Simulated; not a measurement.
# CuRu: one candidate of a structure search, part 3 of 3

Where does this trial cell of CuRu go when cell and atoms are let free?

DFT PBE, scalar-relativistic, plane waves, PAW.

**6. Changing settings: occupations.method methfessel_paxton**

Contents of input.yaml:

```yaml
crystal:
  lattice:
    - [0.0, 2.7092286199, 2.7092286199]
    - [2.7092286199, 0.0, 2.7092286199]
    - [2.7092286199, 2.7092286199, 0.0]
  atoms:
    - { symbol: Cu, position: [0.25, 0.25, 0.25], spin: 0.36 }
    - { symbol: Ru, position: [0.0, 0.0, 0.0], spin: 1.44 }
basis:
  ecutwfc: 420
kpoints:
  mp_grid: { grid: [18, 18, 18] }
hamiltonian:
  xc: pbe
scf:
  occupations: { method: methfessel_paxton, width: 0.1 }
output:
  forces: true
  eigenvalues: true
  stress: true
magnetization:
  spin_polarized: true
```

Run with:

```sh
$ dft run input.yaml --threads 1 --pin off --max-ram 2560MiB --backend cpu --events-out ev --progress --plain --runs-dir out
```

The program printed:

```text
Warning: RAYON_NUM_THREADS=1 ignored (pool sized by the plan → 1); use --threads N
Engine: dft, x86_64-unknown-linux-gnu
Pseudopotentials: kind: paw
Pseudopotential: Cu, paw, valence charge 19, recommended cutoff 420 eV (normal), Cu.paw
Pseudopotential: Ru, paw, valence charge 16, recommended cutoff 420 eV (normal), Ru.paw
Functional definition: PBE
  parameter kappa = 0.804
  parameter beta = 0.06672455060314922
  exchange = pbe_x(kappa = kappa, mu = beta*pi^2/3)
  correlation = pbe_c(beta = beta)
Crystal: 2 atoms, lattice volume = 39.771 Å³
Basis set: ecut = 420 eV, 749 PW (Γ), exchange–correlation on 54×54×54 points (8 copies of the dense FFT grid, shifted against one another)
Bands: 23, of which v1, the nominal top of the filled ones, is band 18 counted from 1 (17 counted from 0)
Symmetry: 24 space group operations
Space group: F-43m (ITA 216), of the structure as read, at distance tolerance 3.4e-5 Å
Magnetic group: BNS 216.74 (UNI 1576), of the structure as read, at distance tolerance 3.4e-5 Å
k-points: 195 of 5832 (time reversal used)
Non-local potential: Cu, projectors of the file, l = 0: 3, l = 1: 2, l = 2: 3, l = 3: 1
Non-local potential: Ru, projectors of the file, l = 0: 3, l = 1: 2, l = 2: 2, l = 3: 1
PAW form: soft (Blöchl's): semilocal exchange-correlation on the pseudo side does not see the compensation charge
PAW one-centre angular grid: Cu, 590 points (default); XC on 64 Gauss nodes
PAW one-centre angular grid: Ru, 590 points (default); XC on 64 Gauss nodes
Initial density: superposition of atomic densities (chi_scale 0.1, normalization cell)
Starting moments: Σ|m| = 1.8 μB on 2 of 2 sites
Initial wavefunctions: pseudopotential atomic-orbital guess
Functional: x = pbe(κ = 0.804, μ = 0.2195149727645171), c = pbe(β = 0.06672455060314922)
SCF iter   1: F=—  HF=-12502.148195 eV  |F-HF|=—  |Δ(HF+E_count)|=         —  Δρ=1.53e-1 (↑1.06e-1 ↓1.53e-1)  dr2=1.78e1  dr2_m=3.15e-1  M=1.193 μB ∫|m|=1.193 μB  β_m=0.30  ethr=3.10e-3  ⟨swp⟩=5.6  Hψ=36210  notcnv=0
Mixer restart at iter 1: flushing history
preconditioner: auto → Kerker (q_TF=auto, 2.671 Å⁻¹)  [metal: Δε(μ)=0.003 eV  Ē_g=6.907 eV  σ=0.100 eV  W_gap=0.02  n_scr=14 (ndim 8)  ℏωp=25.7 eV  f_vac=0.024  D(μ)=4.86/eV (n_scr^D=64)]
spin=Collinear: Kerker preconditioning applied to the charge; magnetization (m = ρ↑ − ρ↓) channel mixes plain (no charge-response kernel on spin).
SCF iter   2: F=—  HF=-12500.979859 eV  |F-HF|=—  |Δ(HF+E_count)|=    1.17e0  Δρ=5.10e-2 (↑5.10e-2 ↓4.56e-2)  dr2=1.84e0  dr2_m=1.89e-1  M=1.924 μB ∫|m|=1.942 μB  β_m=0.27  ethr=3.10e-3  ⟨swp⟩=3.0  Hψ=22909  notcnv=0  defer=101
SCF iter   3: F=—  HF=-12500.305878 eV  |F-HF|=—  |Δ(HF+E_count)|=   6.74e-1  Δρ=3.55e-2 (↑1.16e-2 ↓3.55e-2)  dr2=4.65e-1  dr2_m=1.35e-1  M=1.734 μB ∫|m|=1.756 μB  β_m=0.47  ethr=3.10e-3  ⟨swp⟩=2.0  Hψ=17476  notcnv=0  defer=290
SCF iter   4: F=—  HF=-12500.167259 eV  |F-HF|=—  |Δ(HF+E_count)|=   1.39e-1  Δρ=1.57e-2 (↑7.81e-3 ↓1.57e-2)  dr2=1.04e-1  dr2_m=2.95e-2  M=1.853 μB ∫|m|=1.946 μB  β_m=0.57  ethr=1.33e-3  ⟨swp⟩=2.3  Hψ=17138  notcnv=0  defer=285
SCF iter   5: F=—  HF=-12500.170114 eV  |F-HF|=—  |Δ(HF+E_count)|=         —  Δρ=5.20e-3 (↑5.20e-3 ↓4.06e-3)  dr2=4.63e-3  dr2_m=4.85e-3  M=1.928 μB ∫|m|=2.063 μB  β_m=0.57  ethr=2.98e-4  ⟨swp⟩=2.3  Hψ=14220  notcnv=0  defer=284
Mixer restart at iter 5: flushing history
SCF iter   6: F=—  HF=-12500.174107 eV  |F-HF|=—  |Δ(HF+E_count)|=   3.99e-3  Δρ=2.46e-3 (↑2.46e-3 ↓2.29e-3)  dr2=7.86e-4  dr2_m=1.63e-3  M=1.936 μB ∫|m|=2.081 μB  β_m=0.79  ethr=1.32e-5  ⟨swp⟩=2.0  Hψ=16155  notcnv=0  defer=284
SCF iter   7: F=—  HF=-12500.178359 eV  |F-HF|=—  |Δ(HF+E_count)|=   4.25e-3  Δρ=4.66e-3 (↑3.28e-3 ↓4.66e-3)  dr2=1.44e-2  dr2_m=5.74e-4  M=1.953 μB ∫|m|=2.109 μB  β_m=0.46  ethr=2.24e-6  ⟨swp⟩=2.0  Hψ=16193  notcnv=0  defer=284  recentre
SCF iter   8: F=—  HF=-12500.175271 eV  |F-HF|=—  |Δ(HF+E_count)|=   3.09e-3  Δρ=6.07e-4 (↑5.39e-4 ↓6.07e-4)  dr2=2.03e-4  dr2_m=7.16e-5  M=1.948 μB ∫|m|=2.105 μB  β_m=0.63  ethr=2.24e-6  ⟨swp⟩=2.0  Hψ=16448  notcnv=0  defer=284
SCF iter   9: F=—  HF=-12500.175204 eV  |F-HF|=—  |Δ(HF+E_count)|=   6.73e-5  Δρ=3.75e-4 (↑1.63e-4 ↓3.75e-4)  dr2=4.93e-5  dr2_m=7.34e-6  M=1.950 μB ∫|m|=2.110 μB  β_m=0.81  ethr=5.81e-7  ⟨swp⟩=2.0  Hψ=12644  notcnv=0  defer=284
SCF iter  10: F=—  HF=-12500.171084 eV  |F-HF|=—  |Δ(HF+E_count)|=         —  Δρ=3.74e-4 (↑2.50e-4 ↓3.74e-4)  dr2=3.45e-5  dr2_m=2.74e-5  M=1.954 μB ∫|m|=2.115 μB  β_m=0.81  ethr=1.41e-7  ⟨swp⟩=2.0  Hψ=12607  notcnv=0  defer=284
Mixer restart at iter 10: flushing history
iteration 10: the input's own smearing fills from here on; a Gaussian of 0.1 eV has filled iterations ahead of it
SCF iter  11: F=—  HF=-12500.171106 eV  |F-HF|=—  |Δ(HF+E_count)|=   2.22e-5  S|Δr|=    0.00e0  Δρ=4.03e-4 (↑2.63e-4 ↓4.03e-4)  dr2=1.22e-4  dr2_m=5.60e-6  M=1.956 μB ∫|m|=2.117 μB  β_m=0.67  ethr=9.86e-8  ⟨swp⟩=2.2  Hψ=13711  notcnv=0  defer=284
SCF iter  12: F=—  HF=-12500.171098 eV  |F-HF|=—  |Δ(HF+E_count)|=   7.77e-6  S|Δr|=    0.00e0  Δρ=3.49e-4 (↑1.17e-4 ↓3.49e-4)  dr2=5.42e-5  dr2_m=6.28e-6  M=1.956 μB ∫|m|=2.117 μB  β_m=0.56  ethr=9.86e-8  ⟨swp⟩=2.0  Hψ=15532  notcnv=0  defer=284
SCF iter  13: F=—  HF=-12500.171092 eV  |F-HF|=—  |Δ(HF+E_count)|=   6.03e-6  S|Δr|=    0.00e0  Δρ=1.27e-4 (↑6.57e-5 ↓1.27e-4)  dr2=7.83e-6  dr2_m=1.66e-6  M=1.956 μB ∫|m|=2.118 μB  β_m=0.64  ethr=9.86e-8  ⟨swp⟩=2.0  Hψ=10399  notcnv=0  defer=284
SCF iter  14: F=—  HF=-12500.171092 eV  |F-HF|=—  |Δ(HF+E_count)|=   8.95e-8  S|Δr|=    0.00e0  Δρ=2.57e-5 (↑2.36e-5 ↓2.57e-5)  dr2=3.30e-7  dr2_m=1.56e-7  M=1.957 μB ∫|m|=2.119 μB  β_m=0.82  ethr=2.24e-8  ⟨swp⟩=1.5  Hψ=10248  notcnv=0  defer=284
SCF iter  15: F=—  HF=-12500.171093 eV  |F-HF|=—  |Δ(HF+E_count)|=   2.14e-7  S|Δr|=    0.00e0  Δρ=7.73e-6 (↑5.43e-6 ↓7.73e-6)  dr2=3.97e-8  dr2_m=8.89e-9  M=1.957 μB ∫|m|=2.119 μB  β_m=0.86  ethr=2.86e-10  ⟨swp⟩=7.5  Hψ=35784  notcnv=0
SCF iter  16: F=-12500.171093 eV  HF=-12500.171093 eV  |F-HF|=2.10e-8  |Δ(HF+E_count)|=   2.21e-8  S|Δr|=    0.00e0  Δρ=6.50e-6 (↑3.25e-6 ↓6.50e-6)  dr2=2.87e-8  dr2_m=1.17e-9  M=1.957 μB ∫|m|=2.119 μB  ethr=1.13e-10  ⟨swp⟩=3.4  Hψ=25941  notcnv=0
SCF 1 converged in 16 iterations: F = -12500.171093 eV  dr2 = 2.87e-8
this state was not tested for a lower state beside it, because cold or Methfessel-Paxton smearing, or corrected tetrahedra, fill the levels in a way that the test cannot read (fill_not_monotonic; see scf.lower_state_search)
SCF converged after 16 iterations
Magnetization: 1.9571 μB (18.4786 up, 16.5214 down)
Absolute magnetization: 2.1224 μB (∫|ρ↑−ρ↓|, with the PAW one-centre terms)
Spin contamination: 0.0272 ħ² per cell (⟨S²⟩ above its minimum at these occupations)
Per-site moments (μB) at R_I (Å): [(0.331090951046613, 0.9678325839159678), (1.4151549316369063, 0.9678325839159678)]
Free energy (F): -12500.171093 eV
Harris-Foulkes:  -12500.171093 eV  (|F-HF|=2.10e-8)
Internal energy: -12500.171857 eV  (E = F + TS)
E sigma→0 (E₀):  -12500.171284 eV
Entropy (-TS):   0.000764 eV (0.382 meV/atom)
Fermi energy:    11.044895 eV
--- Per-component energies (eV) ---
  E_band       = -705.908919
  E_kinetic    = 812.232443
  E_local      = -7246.760317  (includes V_loc(G=0)·N_el)
  E_nonlocal   = 730.980280
  E_hartree    = 3006.462298
  E_xc         = -276.864431
  E_vxc        = -350.234206  (∫ρ·V_xc dr)
  E_paw        = -5119.477421  (= ΣΔE_a)
  E_vpaw       = -665.064778  (= ΣTr[D̂ρ^β])
  E_aug_tail   = 0.000098  (compensation charges beyond the density's cutoff)
  E_ewald      = -4406.744808
  E_smearing   = 0.000764  (= −TS)
  E_closure    = 0.000000  (closes the sum)
  Σ components = -12500.171093   (vs F -12500.171093, Δ=0.00e0)
--- Forces (eV/Å), atoms counted from 1 ---
  atom   1  Cu    -0.00000000     0.00000000     0.00000000
  atom   2  Ru     0.00000000    -0.00000000     0.00000000
  max |Σ_I F_I| component: 1.34e-16 eV/Å
--- Stress (GPa, compression-positive) ---
        0.003477      -0.000000      -0.000000
        0.000000       0.003477       0.000000
       -0.000000       0.000000       0.003477
  P = ⅓ Tr σ = 0.0035 GPa (0.035 kbar)
--- Band table (eV; the first three rows and the last of 390) ---
  k-point 0 ↑: bands = ["-102.1727", "-61.4869", "-59.5209", "-59.5209", "-59.5209", "-31.5470", "-31.5470", "-31.5470", "5.2057", "7.2272", "7.2272", "7.3632", "7.3632", "7.3632", "9.3658", "9.3658", "9.3658", "10.6464", "10.6464", "22.0226", "22.7663", "22.7663", "22.7664"]
  k-point 1 ↑: bands = ["-102.1727", "-61.4870", "-59.5209", "-59.5209", "-59.5208", "-31.5476", "-31.5470", "-31.5470", "5.2570", "7.1970", "7.1970", "7.3635", "7.4007", "7.4007", "9.3454", "9.3717", "9.3717", "10.6432", "10.6432", "21.5794", "22.2120", "22.4875", "22.4875"]
  k-point 2 ↑: bands = ["-102.1728", "-61.4873", "-59.5209", "-59.5209", "-59.5203", "-31.5491", "-31.5473", "-31.5473", "5.4080", "7.1506", "7.1506", "7.3654", "7.4670", "7.4670", "9.2895", "9.3900", "9.3900", "10.6351", "10.6351", "20.2109", "22.0184", "22.0184", "22.2161"]
  k-point 194 ↓: bands = ["-101.6975", "-60.3258", "-59.0626", "-59.0625", "-59.0513", "-30.3229", "-30.3186", "-30.3136", "7.3298", "7.3406", "7.9345", "8.0650", "8.1854", "8.5944", "9.6807", "10.6836", "11.4067", "12.0543", "13.5056", "13.7199", "14.2457", "15.4795", "23.8456"]
```

It took 25 s on 1 thread of Intel Xeon 6975P-C (Granite Rapids), shared host; peak memory 0.64 GiB.

| run | ending | energy change | pressure (GPa) | gap (eV) | abs. moment (μB) | force (eV/Å) | cycles | time |
| --- | --- | --- | --- | --- | --- | --- | --- | --- |
| step 5 | converged | 0 | 0.0 | 0.00 | 2.11 | 0.00 | - | 3 min |
| variant | converged | -0.1 meV/atom (σ→0) | 0.0 | 0.00 | 2.12 | 0.00 | 16 | 25 s |

Changing the smearing leaves the energy as it was (-0.1 meV/atom).

**7. Summary of results**

What follows sums up all 3 parts. Changes of volume or cell count from the first structure of part 1.

| quantity | value |
| --- | --- |
| symmetry at the end (tolerance 0.05 Å) | space group F-43m (No. 216) |
| conventional cell | a = 5.418 Å, b = 5.418 Å, c = 5.418 Å, α = 90.00°, β = 90.00°, γ = 90.00° |
| volume | 19.89 Å³/atom |
| energy over the elements | +1.85 eV/atom |
| gap on the mesh | none (metal) |
| total moment | 1.95 μB/cell |

The space group F-43m (No. 216) is kept, and the volume per atom grows by 32.5 % from the first guess. The formation energy is positive, so the separate elements lie lower. No finished test with a distortion of lower symmetry is shown, so the end may be a saddle point. Other magnetic orders were not searched.
